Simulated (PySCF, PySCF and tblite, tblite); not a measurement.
# C3H8SeSi: a path driven as ring inversion, and NMR exchange, part 2 of 2

PySCF and tblite. Atoms count from 0. The steps go on from the part before.

## (11) Shieldings, start: PBE0/pcSseg-1 in dichloromethane

Job settings and geometry (Å):

```
{"job": {"kind": "nmr", "xc": "PBE0", "basis": "pcSseg-1", "solvent": "dichloromethane", "pop": false}, "charge": 0, "multiplicity": 1}
C     -1.188316     0.423893    -0.131720
C     -1.125635    -1.001013     0.402334
Se     0.406423    -1.948767    -0.387625
C      1.623209    -0.412319    -0.316506
Si     0.560778     1.132091    -0.007629
H     -1.489612     0.418999    -1.192605
H     -1.926073     1.028664     0.422206
H     -1.025636    -1.017945     1.498783
H     -2.012441    -1.597161     0.137928
H      2.149581    -0.355357    -1.280570
H      2.370380    -0.559670     0.477137
H      0.826408     1.672387     1.362677
H      0.826547     2.216684    -1.002138
```

What it wrote:

```text
coarse grid: 49064 points
cycle   1  E = -2809.3203593869  dE = -7.073e-01  |g| = 7.149e-01  |ddm| = 3.369e+00
cycle   2  E = -2809.3148921539  dE =  5.467e-03  |g| = 5.140e-01  |ddm| = 5.540e-01
cycle   3  E = -2809.3479933161  dE = -3.310e-02  |g| = 1.561e-01  |ddm| = 4.403e-01
cycle   4  E = -2809.3537731656  dE = -5.780e-03  |g| = 2.780e-02  |ddm| = 1.582e-01
cycle   5  E = -2809.3539552589  dE = -1.821e-04  |g| = 5.883e-03  |ddm| = 2.561e-02
cycle   6  E = -2809.3539635992  dE = -8.340e-06  |g| = 1.250e-03  |ddm| = 5.763e-03
final grid: 101600 points
cycle   7  E = -2809.3539614290  dE =  7.139e-08  |g| = 1.435e-03  |ddm| = 2.609e-03
cycle   8  E = -2809.3539612014  dE =  2.276e-07  |g| = 1.721e-03  |ddm| = 2.423e-03
cycle   9  E = -2809.3539619328  dE = -7.313e-07  |g| = 6.427e-05  |ddm| = 1.308e-03
cycle  10  E = -2809.3539619334  dE = -6.644e-10  |g| = 9.632e-06  |ddm| = 5.845e-05
converged SCF energy = -2809.3539619334

GIAO shielding tensors (ppm)
atom      isotropic    diamagn.    paramagn.     s11        s22        s33       span
  0 C      167.726     251.602     -83.876    147.302    160.964    194.911     47.609
  1 C      150.536     246.987     -96.451    111.742    167.539    172.328     60.586
  2 Se    1569.603    2997.930   -1428.328   1087.775   1496.884   2124.149   1036.374
  3 C      179.599     251.832     -72.233    153.371    182.062    203.363     49.992
  4 Si     364.448     878.671    -514.223    276.631    383.708    433.004    156.374
  5 H       30.152      29.852       0.300     25.654     27.146     37.656     12.003
  6 H       29.728      28.999       0.729     24.251     26.278     38.654     14.403
  7 H       28.430      29.458      -1.027     21.538     26.903     36.850     15.311
  8 H       28.465      28.741      -0.276     21.786     26.155     37.455     15.669
  9 H       29.454      29.048       0.406     22.735     26.482     39.144     16.408
 10 H       29.250      29.017       0.233     22.070     26.433     39.248     17.177
 11 H       27.152      28.329      -1.178     23.204     24.650     33.601     10.397
 12 H       26.798      28.038      -1.240     23.020     24.291     33.082     10.063
```

It took 14 s on 1 thread of AMD EPYC 7B13, shared host; peak memory 0.87 GiB.

In short: HOMO -6.15 eV, LUMO 0.16 eV; dipole 1.83 D.

## (12) Single-point energy, saddle of leg 1: PBE0/pcSseg-1 in dichloromethane

Job settings and geometry (Å):

```
{"job": {"kind": "sp", "xc": "PBE0", "basis": "pcSseg-1", "solvent": "dichloromethane", "pop": false}, "charge": 0, "multiplicity": 1}
C     -1.145405     0.452290    -0.037281
C     -1.156573    -1.037534     0.330638
Se     0.653992    -1.782452     0.650378
C      1.609988    -0.410439    -0.357927
Si     0.616657     1.144876     0.021489
H     -1.525388     0.595339    -1.061682
H     -1.812570     1.026967     0.623781
H     -1.702692    -1.223681     1.265511
H     -1.627662    -1.641201    -0.457093
H      1.661546    -0.660781    -1.428391
H      2.632323    -0.365923     0.045893
H      0.982703     1.654121     1.377356
H      0.813081     2.248418    -0.972671
```

What it wrote:

```text
coarse grid: 49064 points
cycle   1  E = -2809.3180585443  dE = -7.085e-01  |g| = 7.157e-01  |ddm| = 3.388e+00
cycle   2  E = -2809.3126508633  dE =  5.408e-03  |g| = 5.147e-01  |ddm| = 5.654e-01
cycle   3  E = -2809.3454518145  dE = -3.280e-02  |g| = 1.563e-01  |ddm| = 4.480e-01
cycle   4  E = -2809.3512246937  dE = -5.773e-03  |g| = 2.755e-02  |ddm| = 1.614e-01
cycle   5  E = -2809.3514066109  dE = -1.819e-04  |g| = 5.824e-03  |ddm| = 2.611e-02
cycle   6  E = -2809.3514147909  dE = -8.180e-06  |g| = 1.240e-03  |ddm| = 5.730e-03
final grid: 101600 points
cycle   7  E = -2809.3514213983  dE =  8.783e-08  |g| = 1.431e-03  |ddm| = 2.719e-03
cycle   8  E = -2809.3514211641  dE =  2.343e-07  |g| = 1.724e-03  |ddm| = 2.505e-03
cycle   9  E = -2809.3514219053  dE = -7.412e-07  |g| = 6.760e-05  |ddm| = 1.359e-03
cycle  10  E = -2809.3514219059  dE = -6.617e-10  |g| = 1.110e-05  |ddm| = 5.744e-05
converged SCF energy = -2809.3514219059
```

Wall time 6.6 s (1 thread of AMD EPYC 7B13, shared host); peak memory 0.66 GiB.

This run: HOMO -6.13 eV, LUMO 0.21 eV; dipole 2.06 D.

## (13) Second level: PBE0/pcSseg-1 + D3(BJ), IEF-PCM dichloromethane

Job settings and geometry (Å):

```
{"job": {"smiles": "C1C[Se]C[SiH2]1", "charge": 0, "mult": 1, "motion": "ring", "what": "5-membered ring", "atoms": [0, 1, 2, 3, 4], "ring": [0, 1, 2, 3, 4], "study": "path", "level": {"kind": "nmr", "xc": "PBE0", "basis": "pcSseg-1", "solvent": "dichloromethane", "wide": true}, "fields": [100, 200, 250], "first": 2, "seed": 670, "refine": {"xc": "PBE0", "basis": "def2-SVP"}, "kind": "pathvar"}, "charge": 0, "multiplicity": 1}
C     -1.193007     0.443805    -0.068009
C     -1.107476    -1.016888     0.342671
Se     0.377023    -1.886627    -0.620164
C      1.618806    -0.402360    -0.249853
Si     0.566660     1.183728    -0.062828
H     -1.614372     0.508842    -1.072670
H     -1.877948     0.969102     0.598256
H     -0.897209    -1.117997     1.410084
H     -2.013045    -1.578781     0.107890
H      2.322228    -0.362449    -1.078760
H      2.174949    -0.650375     0.653935
H      0.872493     1.825824     1.219810
H      0.766511     2.084663    -1.198090
```

What it wrote:

```text
stationary points (kcal/mol above the start)
  n  kind          group   xTB      DFT    lowest mode
  0  minimum      C1       0.00     0.00      57.1
  1  saddle       C1       2.19     1.61    -111.2
  2  minimum      C1      -0.00     0.00      57.0

GFN2-xTB energies: T/K, barrier G, reaction G (kcal/mol), k forward, k back (1/s)
 150.00     2.18     0.00   4.15e+09   4.15e+09
 200.00     2.25     0.00   2.88e+10   2.88e+10
 250.00     2.34     0.00   9.38e+10   9.39e+10
 298.15     2.44     0.00   2.04e+11   2.04e+11
 350.00     2.55     0.00   3.73e+11   3.73e+11
 400.00     2.67     0.00   5.78e+11   5.79e+11
 500.00     2.94     0.00   1.08e+12   1.08e+12

PBE0-D3(BJ)/def2-SVP energies: T/K, barrier G, reaction G (kcal/mol), k forward, k back (1/s)
 150.00     1.69     0.00   2.15e+10   2.16e+10
 200.00     1.76     0.00    9.9e+10   9.92e+10
 250.00     1.85     0.00   2.52e+11   2.53e+11
 298.15     1.94     0.00   4.67e+11   4.67e+11
 350.00     2.06     0.00   7.55e+11   7.56e+11
 400.00     2.18     0.00   1.07e+12   1.07e+12
 500.00     2.45     0.00   1.77e+12   1.78e+12

PBE0/pcSseg-1 + D3(BJ), IEF-PCM acetonitrile energies: T/K, barrier G, reaction G (kcal/mol), k forward, k back (1/s)
 150.00     1.56     0.00    3.3e+10    3.3e+10
 200.00     1.64     0.00   1.36e+11   1.36e+11
 250.00     1.72     0.00   3.25e+11   3.26e+11
 298.15     1.82     0.00   5.78e+11   5.78e+11
 350.00     1.93     0.00   9.06e+11   9.07e+11
 400.00     2.05     0.00   1.26e+12   1.26e+12
 500.00     2.32     0.00   2.02e+12   2.02e+12

PBE0/pcSseg-1 + D3(BJ), IEF-PCM dichloromethane energies: T/K, barrier G, reaction G (kcal/mol), k forward, k back (1/s)
 150.00     1.60     0.00   2.89e+10    2.9e+10
 200.00     1.67     0.00   1.24e+11   1.24e+11
 250.00     1.76     0.00   3.01e+11   3.01e+11
 298.15     1.86     0.00   5.41e+11   5.42e+11
 350.00     1.97     0.00   8.57e+11   8.58e+11
 400.00     2.09     0.00    1.2e+12    1.2e+12
 500.00     2.36     0.00   1.94e+12   1.94e+12
```

It took 4.3 min on 1 thread of AMD EPYC 7B13, shared host; peak memory 0.87 GiB. This counts the runs that the step sums up.

Barriers by level (kcal/mol; entropies in cal/(mol K)). Zero-point and thermal terms come from xTB in every row. ΔG‡ leaves symmetry out; the rate counts equivalent paths (a factor of 2); effective ΔG‡, where given, is the barrier that would give that rate by Eyring's equation alone:

| level | ΔE‡ | with zero-point | ΔH‡ | ΔS‡ | ΔG‡ (298 K) | ΔE of reaction | k at 298 K (1/s) | effective ΔG‡ |
| --- | --- | --- | --- | --- | --- | --- | --- | --- |
| GFN2-xTB | 2.19 | 2.07 | 1.65 | -2.6 | 2.44 | 0.00 | 2e+11 | 2.03 |
| PBE0-D3(BJ)/def2-SVP | 1.70 | 1.58 | 1.16 | -2.6 | 1.94 | 0.00 | 4.7e+11 | 1.53 |
| PBE0/pcSseg-1 + D3(BJ), IEF-PCM acetonitrile | 1.58 | 1.45 | 1.04 | -2.6 | 1.82 | 0.00 | 5.8e+11 | 1.41 |
| PBE0/pcSseg-1 + D3(BJ), IEF-PCM dichloromethane | 1.62 | 1.49 | 1.08 | -2.6 | 1.86 | 0.00 | 5.4e+11 | 1.45 |

## (14) Results

This closing draws on all 2 parts.

```
                                              quantity                              value
barrier (PBE0/pcSseg-1 + D3(BJ), IEF-PCM acetonitrile)   ΔE‡ 1.6, ΔG‡(298 K) 1.8 kcal/mol
                                    barrier (GFN2-xTB)                   ΔE‡ 2.2 kcal/mol
                                         rate at 298 K                        5.8e+11 s⁻¹
                                       end of the path  the start, renumbered or mirrored
```

In words: The barrier is 1.6 kcal/mol at the DFT level (xTB: 2.2); with thermal terms and the count of paths the DFT value gives a rate of 5.8e+11 s⁻¹ at 298 K. An error of 1.4 kcal/mol changes that rate tenfold.
